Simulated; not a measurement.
This script for a rigid scan of one bond length of CH3NOSi, SMILES N#CO[SiH3] with the DFT code, driven from Python holds a mistake.

`scan_ch3nosi.py`:
```python
'''Potential curve of CH3NOSi along one bond.'''

import dft as az
import matplotlib.pyplot as plt
import numpy as np

params = {
    'basis': 'def2-SVP',
    'xc': 'hf',
    'charge': 0.5,
}

GEOMETRY = '''
N     1.98700   -1.04430    1.49800
C     1.02290   -1.02490    0.76880
O    -0.04670   -1.06330   -0.06240
Si   -0.53380    0.43450   -0.46180
H    -1.76240    0.24830   -1.38980
H    -1.06600    1.16150    0.75330
H     0.46010    1.22030   -1.15180
'''

mol = az.Crystal.molecule()
for line in GEOMETRY.strip().splitlines():
    symbol, *xyz = line.split()
    mol = mol.atom(symbol, [float(v) for v in xyz])

symbols = [site.symbol for site in mol.cartesian_sites]
start = np.array([site.position_ang for site in mol.cartesian_sites])
axis = (start[6] - start[3]) / np.linalg.norm(start[6] - start[3])
moving = [6]
lengths, energies = [1.27, 1.327, 1.385, 1.443, 1.5, 1.558, 1.616, 1.702], []
for length in lengths:
    xyz = start.copy()
    xyz[moving] += (length - np.linalg.norm(start[6] - start[3])) * axis
    point = az.Crystal.molecule()
    for symbol, place in zip(symbols, xyz):
        point = point.atom(symbol, place.tolist())
    model = (
        point.calculation()
        .basis(gaussian=params['basis'])
        .functional(params['xc'])
        .charge(params['charge'])
    )
    report = model.run().report
    energies.append(report['free_energy_ev'])
    print(f'r = {length:6.3f} A  E = {energies[-1]:.5f} eV  <S^2> = {abs(report["mean_field"]["state"]["spin_squared"]):.3f}')

# quartic fit about the minimum
fit = np.polynomial.Polynomial.fit(lengths, np.array(energies) - min(energies), 4).convert()
roots = [r.real for r in fit.deriv().roots() if abs(r.imag) < 1e-9 and fit.deriv(2)(r.real) > 0]
r_e = min(roots, key=lambda r: abs(r - lengths[int(np.argmin(energies))]))
print(f'minimum of the fit at {r_e:.4f} A, force constant {fit.deriv(2)(r_e):.2f} eV/A^2')
plt.figure(figsize=(4.5, 3))
plt.plot(lengths, np.array(energies) - min(energies), 'o-')
plt.xlabel('bond length (A)')
plt.ylabel('E - E(min) (eV)')
plt.tight_layout()
plt.savefig('scan.png', dpi=100)
```

```console
$ python scan_ch3nosi.py
Traceback (most recent call last):
  File "scan_ch3nosi.py", line 45, in <module>
    report = model.run().report
             ~~~~~~~~~^^
  ...
dft.RefusalError: invalid value for `total_charge`: a molecule in open space takes a whole number
```
(Library frames cut from the traceback.)

Find the fault and give the corrected script.

The fault: a molecule's charge must be whole. The correction:

```diff
--- before
+++ after
@@ -9,3 +9,2 @@
     'xc': 'hf',
-    'charge': 0.5,
 }
@@ -42,3 +41,2 @@
         .functional(params['xc'])
-        .charge(params['charge'])
     )
```

With that change:

```console
$ python scan_ch3nosi.py
r =  1.270 A  E = -12451.47018 eV  <S^2> = 0.000
r =  1.327 A  E = -12451.76548 eV  <S^2> = 0.000
r =  1.385 A  E = -12451.94148 eV  <S^2> = 0.000
r =  1.443 A  E = -12452.01784 eV  <S^2> = 0.000
r =  1.500 A  E = -12452.01636 eV  <S^2> = 0.000
r =  1.558 A  E = -12451.95402 eV  <S^2> = 0.000
r =  1.616 A  E = -12451.84412 eV  <S^2> = 0.000
r =  1.702 A  E = -12451.61679 eV  <S^2> = 0.000
minimum of the fit at 1.4694 A, force constant 20.77 eV/A^2
```

Total energies depend on the basis set; only differences at equal settings carry meaning. The rest of the molecule is held rigid at a force-field or estimated start geometry, and the basis set is modest; single-reference methods fail as a bond breaks. Hartree-Fock leaves correlation out, so bond, atomisation and ionisation energies come out well too low. The orbitals are restricted, so S² is zero by construction. It ran for 5.5 s on 1 thread of Arm Neoverse V1, with other jobs on the host, peak memory 0.22 GiB.

(Lines on the test bed's own set-up are left out of the output.)
